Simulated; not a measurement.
This script for energies of removing a hydrogen of C₂H₈OSn, SMILES C[CH](O)[SnH3] with the DFT code, driven from Python holds a mistake.

Script `run_bde.py`:
```python
import dft as az


def energy_of(molecule, charge=0, unpaired=0):
    calc = molecule.calculation().basis(gaussian="def2-SVP").functional("cam_b3lyp")
    if charge:
        calc = calc.charge(charge)
    if unpaired:
        calc = calc.spin("collinear", total=unpaired)
    return calc.run(threads=1).report["free_energy_ev"]

GEOMETRY = """
C    -0.93510    0.99290    0.17430
C    -0.16600   -0.18140    0.57510
O     0.73470    0.17750    1.54900
Sn    0.97010   -0.93680   -1.13060
H    -1.70380    0.74700   -0.64950
H    -1.55040    1.44290    1.03330
H    -0.28950    1.84050   -0.21780
H    -0.80000   -0.96400    0.94170
H     0.26610    0.27310    2.45580
H     1.96880    0.29250   -1.72290
H    -0.26590   -1.39870   -2.34430
H     3.66457   -4.64508   -1.25463
"""

def without(molecule, index):
    rest = az.Crystal.molecule()
    for i, site in enumerate(molecule.cartesian_sites):
        if i != index:
            rest = rest.atom(site.symbol, site.position_ang)
    return rest

system = az.Crystal.molecule()
for line in GEOMETRY.strip().splitlines():
    symbol, *xyz = line.split()
    system = system.atom(symbol, [float(v) for v in xyz])

whole = energy_of(system, 0)
hydrogen = energy_of(az.Crystal.molecule().atom("H", (0, 0, 0)), 0, 1)
print(f"E(molecule) = {whole:.5f} eV, E(H) = {hydrogen:.5f} eV")
for index in [6, 7, 8]:
    radical = energy_of(without(system, index), 0, 1)
    print(f"H{index}: homolysis {(radical + hydrogen - whole):.3f} eV")
```

```console
$ python run_bde.py
E(molecule) = -10070.30678 eV, E(H) = -13.54842 eV
H6: homolysis 2.956 eV
H7: homolysis 2.447 eV
H8: homolysis 2.226 eV
```

No error stopped it. What is wrong with the input all the same?

The fault: one atom is pulled far from the rest. The change:

```diff
--- before
+++ after
@@ -23,3 +23,3 @@
 H    -0.26590   -1.39870   -2.34430
-H     3.66457   -4.64508   -1.25463
+H     1.84800   -2.34070   -0.63020
 """
```

The mended script runs so:

Output of `python run_bde.py`:
```text
E(molecule) = -10075.56285 eV, E(H) = -13.54842 eV
H6: homolysis 4.882 eV
H7: homolysis 4.343 eV
H8: homolysis 4.133 eV
```

Total energies depend on the basis set; only differences at equal settings carry meaning. The geometry is a force-field or estimated start, not a minimum of this method, and the basis set is short of its limit. All parts are taken at fixed geometry, without zero-point energy. def2 sets replace the cores of elements past krypton by effective core potentials. The spin-orbit lowering of heavy atoms is left out. Hardware and time: 36 s on 1 thread of Arm Neoverse V1, with other jobs on the host, peak memory 0.41 GiB.
